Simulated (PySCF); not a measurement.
# OsCl6 (-3): ligand-field states, spin distribution, part 2 of 2

PySCF 2.14.0. Atoms count from 0.

## 7. Spin distribution: unrestricted DFT, spin states

Job settings and geometry (Å):

```
{"job": {"kind": "spin", "xc": "PBE0"}, "charge": -3, "metal": "Os", "open_shell": "d5"}
Os     0.000000     0.000000     0.000000
Cl     2.426576     0.000000     0.000000
Cl    -2.426576    -0.000000    -0.000000
Cl    -0.000000     2.426576     0.000000
Cl     0.000000    -2.426576    -0.000000
Cl    -0.000000    -0.000000     2.426576
Cl     0.000000     0.000000    -2.426576
```

With the program's defaults for keys left out, this is: unrestricted DFT energies of the spin multiplicities at one geometry, beside CASSCF and NEVPT2 of the metal shell.

Standard output:

```text
multiplicity 6
final grid: 86248 points
cycle   1  E = -20022.3535984396  dE = -5.467e-02  |g| = 2.417e-01  |ddm| = 5.674e-01
cycle   2  E = -20022.3504744126  dE =  3.124e-03  |g| = 1.532e-01  |ddm| = 3.336e-01
cycle   3  E = -20022.3547569464  dE = -4.283e-03  |g| = 1.326e-01  |ddm| = 2.879e-01
cycle   4  E = -20022.3614597553  dE = -6.703e-03  |g| = 5.529e-03  |ddm| = 1.190e-01
cycle   5  E = -20022.3614741147  dE = -1.436e-05  |g| = 1.489e-03  |ddm| = 6.775e-03
cycle   6  E = -20022.3614751176  dE = -1.003e-06  |g| = 1.501e-04  |ddm| = 2.136e-03
cycle   7  E = -20022.3614751431  dE = -2.558e-08  |g| = 1.814e-05  |ddm| = 4.982e-04
converged SCF energy = -20022.3614751431
multiplicity 4
final grid: 86248 points
cycle   1  E = -20022.3844682969  dE = -6.758e-02  |g| = 2.535e-01  |ddm| = 6.039e-01
cycle   2  E = -20022.3868966469  dE = -2.428e-03  |g| = 1.328e-01  |ddm| = 2.821e-01
cycle   3  E = -20022.3888234081  dE = -1.927e-03  |g| = 8.916e-02  |ddm| = 2.026e-01
cycle   4  E = -20022.3922588266  dE = -3.435e-03  |g| = 1.024e-02  |ddm| = 8.279e-02
cycle   5  E = -20022.3926936890  dE = -4.349e-04  |g| = 7.157e-03  |ddm| = 7.962e-02
cycle   6  E = -20022.3934011999  dE = -7.075e-04  |g| = 5.859e-03  |ddm| = 1.623e-01
cycle   7  E = -20022.3938870723  dE = -4.859e-04  |g| = 3.982e-03  |ddm| = 1.465e-01
cycle   8  E = -20022.3941021328  dE = -2.151e-04  |g| = 3.990e-03  |ddm| = 7.811e-02
cycle   9  E = -20022.3943996731  dE = -2.975e-04  |g| = 3.240e-03  |ddm| = 1.171e-01
cycle  10  E = -20022.3945335173  dE = -1.338e-04  |g| = 3.135e-03  |ddm| = 4.810e-02
cycle  11  E = -20022.3946153855  dE = -8.187e-05  |g| = 3.058e-03  |ddm| = 2.884e-02
cycle  12  E = -20022.3949844457  dE = -3.691e-04  |g| = 4.297e-03  |ddm| = 1.080e-01
cycle  13  E = -20022.3947524702  dE =  2.320e-04  |g| = 3.835e-03  |ddm| = 6.868e-02
cycle  14  E = -20022.3951290910  dE = -3.766e-04  |g| = 2.875e-03  |ddm| = 1.174e-01
cycle  15  E = -20022.3959120716  dE = -7.830e-04  |g| = 4.384e-03  |ddm| = 2.966e-01
cycle  16  E = -20022.3957470920  dE =  1.650e-04  |g| = 2.355e-03  |ddm| = 8.894e-02
cycle  17  E = -20022.3955169061  dE =  2.302e-04  |g| = 1.863e-02  |ddm| = 5.004e-01
cycle  18  E = -20022.3958862709  dE = -3.694e-04  |g| = 1.143e-02  |ddm| = 1.006e-01
cycle  19  E = -20022.3960834899  dE = -1.972e-04  |g| = 3.113e-03  |ddm| = 1.441e-01
cycle  20  E = -20022.3960209306  dE =  6.256e-05  |g| = 2.392e-03  |ddm| = 1.183e-01
cycle  21  E = -20022.3960925433  dE = -7.161e-05  |g| = 2.455e-03  |ddm| = 1.508e-01
cycle  22  E = -20022.3961031093  dE = -1.057e-05  |g| = 5.774e-04  |ddm| = 5.734e-02
cycle  23  E = -20022.3961095785  dE = -6.469e-06  |g| = 4.420e-04  |ddm| = 1.485e-02
cycle  24  E = -20022.3961144894  dE = -4.911e-06  |g| = 3.439e-04  |ddm| = 2.448e-02
cycle  25  E = -20022.3961156623  dE = -1.173e-06  |g| = 1.529e-04  |ddm| = 1.245e-02
cycle  26  E = -20022.3961157021  dE = -3.975e-08  |g| = 5.499e-05  |ddm| = 2.045e-03
converged SCF energy = -20022.3961157021
multiplicity 2
final grid: 86248 points
cycle   1  E = -20022.4427810633  dE = -6.639e-02  |g| = 2.794e-01  |ddm| = 5.220e-01
cycle   2  E = -20022.4427766430  dE =  4.420e-06  |g| = 2.143e-01  |ddm| = 2.464e-01
cycle   3  E = -20022.4455722794  dE = -2.796e-03  |g| = 9.205e-02  |ddm| = 1.666e-01
cycle   4  E = -20022.4489345773  dE = -3.362e-03  |g| = 8.240e-03  |ddm| = 8.249e-02
cycle   5  E = -20022.4489883787  dE = -5.380e-05  |g| = 1.997e-03  |ddm| = 1.262e-02
cycle   6  E = -20022.4490132767  dE = -2.490e-05  |g| = 1.474e-03  |ddm| = 1.128e-02
cycle   7  E = -20022.4490416118  dE = -2.834e-05  |g| = 1.466e-03  |ddm| = 1.341e-02
cycle   8  E = -20022.4490574403  dE = -1.583e-05  |g| = 1.453e-03  |ddm| = 7.547e-03
cycle   9  E = -20022.4491046501  dE = -4.721e-05  |g| = 1.450e-03  |ddm| = 2.269e-02
cycle  10  E = -20022.4491891963  dE = -8.455e-05  |g| = 1.417e-03  |ddm| = 4.139e-02
cycle  11  E = -20022.4492380730  dE = -4.888e-05  |g| = 1.378e-03  |ddm| = 2.460e-02
cycle  12  E = -20022.4495575720  dE = -3.195e-04  |g| = 8.933e-03  |ddm| = 2.867e-01
cycle  13  E = -20022.4495364799  dE =  2.109e-05  |g| = 2.434e-03  |ddm| = 1.035e-01
cycle  14  E = -20022.4495262228  dE =  1.026e-05  |g| = 1.990e-03  |ddm| = 1.023e-02
cycle  15  E = -20022.4495806841  dE = -5.446e-05  |g| = 4.555e-03  |ddm| = 6.761e-02
cycle  16  E = -20022.4495898872  dE = -9.203e-06  |g| = 8.672e-03  |ddm| = 1.146e-01
cycle  17  E = -20022.4496302761  dE = -4.039e-05  |g| = 5.048e-03  |ddm| = 2.286e-02
cycle  18  E = -20022.4496482015  dE = -1.793e-05  |g| = 1.479e-03  |ddm| = 2.477e-02
cycle  19  E = -20022.4496599924  dE = -1.179e-05  |g| = 9.093e-04  |ddm| = 4.832e-02
cycle  20  E = -20022.4496611317  dE = -1.139e-06  |g| = 4.533e-04  |ddm| = 1.356e-02
cycle  21  E = -20022.4496613292  dE = -1.975e-07  |g| = 4.614e-04  |ddm| = 3.225e-03
converged SCF energy = -20022.4496613292
```

Wall time 86 s (1 thread of Intel Xeon 6975P-C, shared host); peak memory 0.87 GiB.

## 8. Ligand-field states: state-averaged CASSCF (basis x2c-TZVPall) in water

Settings changed since step 7:

```diff
@@ -1,2 +1,2 @@
-{"job": {"kind": "spin", "xc": "PBE0"}, "charge": -3, "metal": "Os", "open_shell": "d5"}
+{"job": {"kind": "lf", "basis": "x2c-TZVPall", "nevpt": true, "solvent": "water"}, "charge": -3, "metal": "Os", "open_shell": "d5"}
 Os     0.000000     0.000000     0.000000
```

Method: state-averaged CASSCF of the metal d shell, SC-NEVPT2 on the averaged canonical orbitals, state-interaction spin-orbit coupling.

Standard output:

```text
basis functions 303, electrons 181, active (5e, 5o)
stage 1: DIIS on the effective Fock matrix, level shift 0.30
cycle   1  E = -20009.6710667566  dE = -2.001e+04  max|g| = 2.974e+00
cycle   2  E = -20014.8532425941  dE = -5.182e+00  max|g| = 1.943e+00
cycle   3  E = -20017.5750729878  dE = -2.722e+00  max|g| = 9.824e-01
cycle   4  E = -20018.4030253593  dE = -8.280e-01  max|g| = 1.535e-01
cycle   5  E = -20018.4488357131  dE = -4.581e-02  max|g| = 9.163e-02
cycle   6  E = -20018.4575266823  dE = -8.691e-03  max|g| = 2.912e-02
cycle   7  E = -20018.4586043298  dE = -1.078e-03  max|g| = 1.387e-02
cycle   8  E = -20018.4587949097  dE = -1.906e-04  max|g| = 8.723e-03
cycle   9  E = -20018.4588513783  dE = -5.647e-05  max|g| = 3.897e-03
cycle  10  E = -20018.4588619660  dE = -1.059e-05  max|g| = 1.737e-03
cycle  11  E = -20018.4588642089  dE = -2.243e-06  max|g| = 7.854e-04
cycle  12  E = -20018.4588650023  dE = -7.934e-07  max|g| = 2.811e-04
cycle  13  E = -20018.4588650994  dE = -9.707e-08  max|g| = 1.999e-04
cycle  14  E = -20018.4588651712  dE = -7.178e-08  max|g| = 1.522e-04
cycle  15  E = -20018.4588651988  dE = -2.758e-08  max|g| = 9.893e-05
cycle  16  E = -20018.4588652136  dE = -1.481e-08  max|g| = 8.015e-05
cycle  17  E = -20018.4588652193  dE = -5.726e-09  max|g| = 4.430e-05
cycle  18  E = -20018.4588652224  dE = -3.067e-09  max|g| = 4.516e-05
cycle  19  E = -20018.4588652241  dE = -1.728e-09  max|g| = 3.443e-05
cycle  20  E = -20018.4588652251  dE = -1.000e-09  max|g| = 2.467e-05
cycle  21  E = -20018.4588652257  dE = -5.821e-10  max|g| = 2.209e-05
cycle  22  E = -20018.4588652261  dE = -4.002e-10  max|g| = 1.511e-05
cycle  23  E = -20018.4588652263  dE = -2.292e-10  max|g| = 1.507e-05
cycle  24  E = -20018.4588652265  dE = -1.564e-10  max|g| = 1.078e-05
cycle  25  E = -20018.4588652265  dE = -8.004e-11  max|g| = 9.965e-06
converged average energy = -20018.4588652265

 mult deg   label        CASSCF/cm-1   NEVPT2/cm-1
   2   3   2T2g                0.0           0.0
   4   3   4T1g             8345.0       12990.4
   4   3   4T2g            13130.9       16760.9
   6   1   6A1g             8464.0       19004.9
   2   3   2T1g            16968.6       20929.0
   2   1   2A2g            17841.3       21932.5
   2   3   2T2g            19579.5       23369.5
   2   2   2Eg             21258.5       24708.0
   2   3   2T2g            26382.4       27820.2
   2   3   2T1g            25352.4       27899.5
   2   1   2A1g            29243.3       31084.3
   4   1   4A1g            26298.4       34286.5
   4   2   4Eg             27175.4       34956.8
   2   2   2Eg             33069.3       37151.7
   4   3   4T2g            30189.1       37725.5
   4   2   4Eg             31500.8       38139.9
   2   1   2A1g            35214.4       41963.6
   4   1   4A2g            38164.9       42461.0
   2   3   2T2g            37237.5       44013.9
   2   2   2Eg             39845.7       45253.6
   4   3   4T1g            39269.5       45361.4
   2   3   2T1g            41514.5       47334.6
   2   3   2T2g            41847.3       47364.6
   2   1   2A2g            43009.9       47931.0
   2   3   2T1g            43135.2       48058.2
   2   1   2A1g            45475.4       49159.8
   2   2   2Eg             46837.2       50124.0
   2   3   2T1g            49636.5       54266.8
   2   2   2Eg             53887.1       55374.7
   2   3   2T2g            51551.0       55729.8
   4   3   4T1g            52379.1       61301.2
   4   3   4T2g            57348.0       65138.9
   2   3   2T1g            59283.2       65860.5
   2   3   2T1g            63333.2       66369.6
   2   3   2T2g            63016.3       67059.9
   2   1   2A2g            61513.1       69831.0
   2   3   2T2g            68159.4       71564.4
   2   2   2Eg             66322.8       72914.9
   2   3   2T2g            69691.1       74941.0
   2   3   2T1g            76003.1       77910.2
   2   1   2A1g            74743.4       79311.8
   2   2   2Eg             87860.6       88722.0
   2   3   2T2g            91615.5       96868.7

spin-orbit levels / cm-1
      0.00  x2  2T2g 0.86 4T1g 0.09
   6272.23  x4  2T2g 0.88 4T1g 0.08
  15067.06  x4  4T1g 0.62 6A1g 0.14 4T2g 0.13
  16965.25  x2  4T1g 0.64 6A1g 0.21 2T2g 0.08
  18375.66  x4  4T1g 0.78 4T2g 0.13
  19358.12  x2  4T1g 0.86 4T2g 0.10
  21933.38  x2  4T2g 0.83 4T1g 0.10
  22166.79  x4  4T2g 0.62 4T1g 0.10 2T1g 0.08
  22319.74  x2  4T2g 0.75 2A2g 0.11 2T2g 0.04
  22352.29  x4  4T2g 0.75 4T1g 0.09 2T2g 0.08
  24667.91  x4  2T1g 0.68 4T2g 0.14 2Eg 0.05
  26587.05  x2  6A1g 0.36 2T2g 0.31 2A2g 0.17
  26738.07  x4  6A1g 0.72 4T1g 0.16 2Eg 0.04
  27149.57  x2  6A1g 0.37 2A2g 0.26 2T2g 0.15
  27284.82  x2  2T1g 0.77 2T1g 0.12 2A1g 0.03
  29471.74  x2  2T2g 0.36 2A2g 0.35 4T2g 0.18
  29847.36  x4  2T2g 0.48 2T2g 0.27 2T1g 0.06
  30939.86  x4  2Eg 0.46 2T2g 0.21 2T2g 0.06
  31448.15  x4  2Eg 0.32 2T1g 0.18 2T2g 0.17
  33870.76  x2  2T1g 0.66 2T1g 0.15 2A1g 0.08
```

Wall time 65 s (1 thread of Intel Xeon 6975P-C, shared host); peak memory 1.3 GiB.

Warnings kept with the result: strongly covalent, metal-shell active space is small for this complex.

Key values:

| quantity | value |
| --- | --- |
| spin-orbit constant ζ | 3188 cm⁻¹ |

Powder susceptibility:

| T (K) | χT (cm³ K/mol) | μ(eff) |
| --- | --- | --- |
| 2 | 0.416 | 1.82 |
| 20 | 0.420 | 1.83 |
| 100 | 0.438 | 1.87 |
| 300 | 0.482 | 1.96 |

## 9. Ligand-field states: state-averaged CASSCF (avg hs) in water

Settings changed since step 8:

```diff
@@ -1,2 +1,2 @@
-{"job": {"kind": "lf", "basis": "x2c-TZVPall", "nevpt": true, "solvent": "water"}, "charge": -3, "metal": "Os", "open_shell": "d5"}
+{"job": {"kind": "lf", "basis": {"metal": "x2c-TZVPall", "ligand": "x2c-SVPall"}, "nevpt": true, "solvent": "water", "avg": "hs"}, "charge": -3, "metal": "Os", "open_shell": "d5"}
 Os     0.000000     0.000000     0.000000
```

Level: state-averaged CASSCF of the metal d shell, SC-NEVPT2 on the averaged canonical orbitals, state-interaction spin-orbit coupling.

Standard output:

```text
basis functions 189, electrons 181, active (5e, 5o)
stage 1: DIIS on the effective Fock matrix, level shift 0.30
cycle   1  E = -20010.9540481078  dE = -2.001e+04  max|g| = 3.635e+00
cycle   2  E = -20015.4572892650  dE = -4.503e+00  max|g| = 1.842e+00
cycle   3  E = -20017.2574949947  dE = -1.800e+00  max|g| = 8.562e-01
cycle   4  E = -20017.5603647985  dE = -3.029e-01  max|g| = 1.064e-01
cycle   5  E = -20017.5695247813  dE = -9.160e-03  max|g| = 2.674e-02
cycle   6  E = -20017.5701513605  dE = -6.266e-04  max|g| = 1.237e-02
cycle   7  E = -20017.5704360392  dE = -2.847e-04  max|g| = 7.487e-03
cycle   8  E = -20017.5705076926  dE = -7.165e-05  max|g| = 5.304e-03
cycle   9  E = -20017.5705545369  dE = -4.684e-05  max|g| = 2.679e-03
cycle  10  E = -20017.5705614715  dE = -6.935e-06  max|g| = 2.094e-03
cycle  11  E = -20017.5705625513  dE = -1.080e-06  max|g| = 2.012e-03
cycle  12  E = -20017.5705641648  dE = -1.614e-06  max|g| = 1.790e-03
cycle  13  E = -20017.5705656726  dE = -1.508e-06  max|g| = 1.538e-03
cycle  14  E = -20017.5705665495  dE = -8.768e-07  max|g| = 1.311e-03
cycle  15  E = -20017.5705671973  dE = -6.479e-07  max|g| = 1.218e-03
cycle  16  E = -20017.5705677217  dE = -5.244e-07  max|g| = 1.085e-03
cycle  17  E = -20017.5705678657  dE = -1.440e-07  max|g| = 1.044e-03
cycle  18  E = -20017.5705679569  dE = -9.124e-08  max|g| = 1.027e-03
cycle  19  E = -20017.5705680213  dE = -6.434e-08  max|g| = 1.014e-03
cycle  20  E = -20017.5705680447  dE = -2.346e-08  max|g| = 1.010e-03
cycle  21  E = -20017.5705679496  dE =  9.511e-08  max|g| = 9.916e-04
cycle  22  E = -20017.5705677372  dE =  2.124e-07  max|g| = 1.049e-03
cycle  23  E = -20017.5705674125  dE =  3.248e-07  max|g| = 1.136e-03
cycle  24  E = -20017.5705669867  dE =  4.257e-07  max|g| = 1.177e-03
cycle  25  E = -20017.5705667258  dE =  2.609e-07  max|g| = 1.161e-03
cycle  26  E = -20017.5705668509  dE = -1.251e-07  max|g| = 1.046e-03
stage 2: quasi-Newton rotations from the point of smallest gradient
cycle  28  E = -20017.5705694876  dE = -1.538e-06  max|g| = 4.697e-04
cycle  29  E = -20017.5705698771  dE = -3.896e-07  max|g| = 1.539e-04
cycle  30  E = -20017.5705699009  dE = -2.373e-08  max|g| = 6.180e-05
cycle  31  E = -20017.5705699028  dE = -1.979e-09  max|g| = 8.547e-06
converged average energy = -20017.5705699028

 mult deg   label        CASSCF/cm-1   NEVPT2/cm-1
   2   3   2T2g                0.0           0.0
   4   3   4T1g             7851.5       12566.9
   4   3   4T2g            12860.9       16647.8
   6   1   6A1g             6310.7       17660.4
   2   3   2T1g            17431.5       21147.0
   2   1   2A2g            18167.3       21987.4
   2   3   2T2g            20047.7       23577.1
   2   2   2Eg             21795.4       24960.9
   2   3   2T1g            26203.5       28408.4
   2   3   2T2g            27646.5       28668.2
   2   1   2A1g            30178.1       31999.0
   4   1   4A1g            26217.5       34201.7
   4   2   4Eg             26858.7       34904.4
   4   3   4T2g            30023.2       37528.5
   2   2   2Eg             33980.5       37885.9
   4   2   4Eg             31676.4       38209.5
   2   1   2A1g            36077.7       42336.7
   4   1   4A2g            38962.3       43361.4
   2   3   2T2g            37866.3       44408.0
   4   3   4T1g            39775.1       45674.0
   2   2   2Eg             40811.9       45843.4
   2   3   2T2g            43049.1       48015.1
   2   3   2T1g            42568.8       48045.5
   2   1   2A2g            44167.8       48804.7
   2   3   2T1g            44204.4       48884.7
   2   1   2A1g            47143.7       50191.7
   2   2   2Eg             48430.4       51359.5
   2   3   2T1g            51262.5       55348.8
   2   2   2Eg             56228.6       57026.8
   2   3   2T2g            53111.7       57074.7
   4   3   4T1g            52769.9       61763.3
   4   3   4T2g            58004.4       65981.4
   2   3   2T1g            60663.3       67656.1
   2   3   2T1g            65504.0       67710.5
   2   3   2T2g            64971.3       68958.7
   2   1   2A2g            62621.2       70706.0
   2   3   2T2g            70545.6       73619.6
   2   2   2Eg             67944.9       74047.5
   2   3   2T2g            71610.0       76313.6
   2   3   2T1g            79016.1       79751.7
   2   1   2A1g            76923.8       81114.5
   2   2   2Eg             91456.8       91163.7
   2   3   2T2g            94287.0       98620.3

spin-orbit levels / cm-1
      0.00  x2  2T2g 0.85 4T1g 0.10
   6611.05  x4  2T2g 0.86 4T1g 0.09
  14772.15  x4  4T1g 0.59 6A1g 0.17 4T2g 0.12
  16703.01  x2  4T1g 0.59 6A1g 0.26 2T2g 0.09
  18394.30  x4  4T1g 0.78 4T2g 0.13
  19420.71  x2  4T1g 0.87 4T2g 0.09
  22263.43  x2  4T2g 0.84 4T1g 0.09
  22371.18  x4  4T2g 0.62 6A1g 0.10 2T2g 0.07
  22544.91  x2  4T2g 0.74 2A2g 0.11 4T2g 0.04
  22654.69  x4  4T2g 0.75 4T1g 0.10 2T2g 0.06
  25170.18  x4  2T1g 0.68 4T2g 0.13 2Eg 0.05
  26341.62  x4  6A1g 0.65 4T1g 0.21 2Eg 0.04
  26372.08  x2  6A1g 0.62 4T1g 0.19 2T2g 0.09
  27449.70  x2  2A2g 0.41 2T2g 0.36 6A1g 0.06
  27964.53  x2  2T1g 0.76 2T1g 0.13 4Eg 0.03
  30087.17  x2  2T2g 0.36 2A2g 0.34 4T2g 0.18
  30580.41  x4  2T2g 0.52 2T2g 0.21 2T1g 0.06
  31704.68  x4  2Eg 0.54 2T2g 0.18 4T2g 0.06
  32224.12  x4  2T1g 0.22 2Eg 0.22 2T2g 0.17
  34723.08  x2  2T1g 0.63 2T1g 0.16 2A1g 0.08
```

Wall time 30 s (1 thread of Intel Xeon 6975P-C, shared host); peak memory 0.88 GiB.

Warnings kept with the result: strongly covalent, metal-shell active space is small for this complex.

In short:

| quantity | value |
| --- | --- |
| spin-orbit constant ζ | 3370 cm⁻¹ |

Powder susceptibility:

| T (K) | χT (cm³ K/mol) | μ(eff) |
| --- | --- | --- |
| 2 | 0.438 | 1.87 |
| 20 | 0.443 | 1.88 |
| 100 | 0.461 | 1.92 |
| 300 | 0.506 | 2.01 |

## 10. Ligand field across the series

From the NEVPT2 states (cm⁻¹; the spread is that of the fitted one-electron ligand-field levels):

| step | setting | ground state | next state | orbital spread | Racah B | ζ | μ(eff), 300 K |
| --- | --- | --- | --- | --- | --- | --- | --- |
| 3 | as given | 2T2g | 4T1g at 13499 | 23174 | 619 | 3212 | 1.97 |
| 8 | basis x2c-TZVPall | 2T2g | 4T1g at 12990 | 22338 | 593 | 3188 | 1.96 |
| 9 | avg hs | 2T2g | 4T1g at 12567 | 22533 | 640 | 3370 | 2.01 |

## 11. Results

The summary covers parts 1 to 2.

| quantity | value |
| --- | --- |
| rotational constants (main isotopes) | 0.62, 0.61, 0.61 GHz |
| spin-orbit constant ζ (step 3, state-averaged CASSCF in water) | 3212 cm⁻¹ |
| ground multiplicity, μ(eff) at 300 K (step 3, 6 donors at 2.43 Å) | 2, 1.97 μB |
| ground multiplicity, μ(eff) at 300 K (step 8, 6 donors at 2.43 Å) | 2, 1.96 μB |
| ground multiplicity, μ(eff) at 300 K (step 9, 6 donors at 2.43 Å) | 2, 2.01 μB |

In words: Relaxing lowered the energy by 0.437 eV in 10 steps; the close pair that moved most is Os0–Cl5, from 2.305 to 2.457 Å. The next job takes another geometry, as its input shows. In step 3, χT goes from 0.42 at 2 K to 0.48 cm³ K/mol at 300 K, as higher levels fill or mix in. The bonding is strongly covalent, and an active space of the metal's shell alone is small for it, so these values are rough.
